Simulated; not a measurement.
**As3O2: a trial structure relaxed**

The task: take a trial cell of As3O2 to zero force and stress.

Computed with an electronic-structure code (DFT PBE, scalar-relativistic, plane waves, PAW, unless a step's input says otherwise).

### 1 The structure to begin with

Symmetry: P321, No. 150, trigonal system. The conventional cell has a = 3.894 Å, b = 3.894 Å, c = 6.068 Å, α = 90.00°, β = 90.00°, γ = 120.00°. As (site symmetry 2) is surrounded by 2 As at 1.69 Å. O (site symmetry 3) is surrounded by 3 As at 2.12 Å.

As a file:

```cif
data_structure
_symmetry_space_group_name_H-M 'P321'
_symmetry_Int_Tables_number 150
_cell_length_a 3.8936
_cell_length_b 3.8936
_cell_length_c 6.0679
_cell_angle_alpha 90.000
_cell_angle_beta 90.000
_cell_angle_gamma 120.000
_cell_volume 79.66
loop_
_atom_site_label
_atom_site_type_symbol
_atom_site_symmetry_multiplicity
_atom_site_Wyckoff_symbol
_atom_site_fract_x
_atom_site_fract_y
_atom_site_fract_z
_atom_site_occupancy
As1 As 3 e 0.25000 0.25000 0.00000 1
O1 O 2 d 0.33333 0.66667 0.25000 1
```

The cell is invented: species swapped into a database cell of Pr2O3 (P321, No. 150), with O on the Pr sites and As on the O sites. Lengths come from tabulated atomic sizes and are only a guess.

### 2 A first look at the guess

File input.yaml:

```yaml
crystal:
  lattice:
    - [3.89356924, 0.0, 0.0]
    - [-1.94678462, 3.37192987, 0.0]
    - [0.0, 0.0, 6.06790023]
  atoms:
    - { symbol: As, position: [0.24999999, 0.24999999, 0.0] }
    - { symbol: As, position: [0.75000001, 0.0, 0.0] }
    - { symbol: As, position: [0.0, 0.75000001, 0.0] }
    - { symbol: O, position: [0.33333333, 0.66666667, 0.25] }
    - { symbol: O, position: [0.66666667, 0.33333333, 0.75] }
basis:
  ecutwfc: 420
kpoints:
  mp_grid: { grid: [6, 6, 4] }
hamiltonian:
  xc: pbe
scf:
  occupations: { method: gaussian, width: 0.1 }
  lower_state_search: "off"
output:
  forces: true
  stress: true
  eigenvalues: true
```

On the command line:

```
$ dft run input.yaml --threads 1 --pin off --max-ram 2560MiB --backend cpu --events-out ev --progress --plain --runs-dir out
```

Standard output (excerpt; [...] marks lines left out):

```text
Warning: RAYON_NUM_THREADS=1 ignored (pool sized by the plan → 1); use --threads N
[...]
Pseudopotentials: kind: paw
Pseudopotential: As, paw, valence charge 15, recommended cutoff 420 eV (normal), As.paw
Pseudopotential: O, paw, valence charge 6, recommended cutoff 420 eV (normal), O.paw
Functional definition: PBE
[...]
Crystal: 5 atoms, lattice volume = 79.665 Å³
Basis set: ecut = 420 eV, 1533 PW (Γ), exchange–correlation on 54×54×90 points (8 copies of the dense FFT grid, shifted against one another)
Bands: 35, of which v1, the nominal top of the filled ones, is band 29 counted from 1 (28 counted from 0)
Symmetry: 6 space group operations
Space group: P321 (ITA 150), of the structure as read, at distance tolerance 4.3e-5 Å
[...]
SCF converged after 8 iterations
Free energy (F): -15670.648968 eV
[...]
E sigma→0 (E₀):  -15670.644037 eV
Entropy (-TS):   -0.009863 eV (-1.973 meV/atom)
Fermi energy:    8.509040 eV
[...]
--- Forces (eV/Å), atoms counted from 1 ---
  atom   1  As    26.43140785    45.78054131     0.00000000
  atom   2  As   -52.86281570     0.00000000    -0.00000000
  atom   3  As    26.43140785   -45.78054131     0.00000000
  atom   4  O      0.00000000    -0.00000000     0.13186546
  atom   5  O      0.00000000     0.00000000    -0.13186546
[...]
--- Stress (GPa, compression-positive) ---
      195.806259       0.000000       0.000000
        0.000000     195.806259       0.000000
        0.000000       0.000000       0.619661
  P = ⅓ Tr σ = 130.7441 GPa (1307.441 kbar)
--- Band table (eV; the first three rows and the last of 24) ---
[...]
```

Run time: 15 s. Hardware: 1 thread of Arm Neoverse N1, shared host; peak memory 0.32 GiB.

From the probe: pressure 130.7 GPa, largest force 52.86 eV/Å, gap on this mesh none (metal). A guess like this is first relaxed loosely on the coarse mesh.

(Continued in part 2 of 4.)
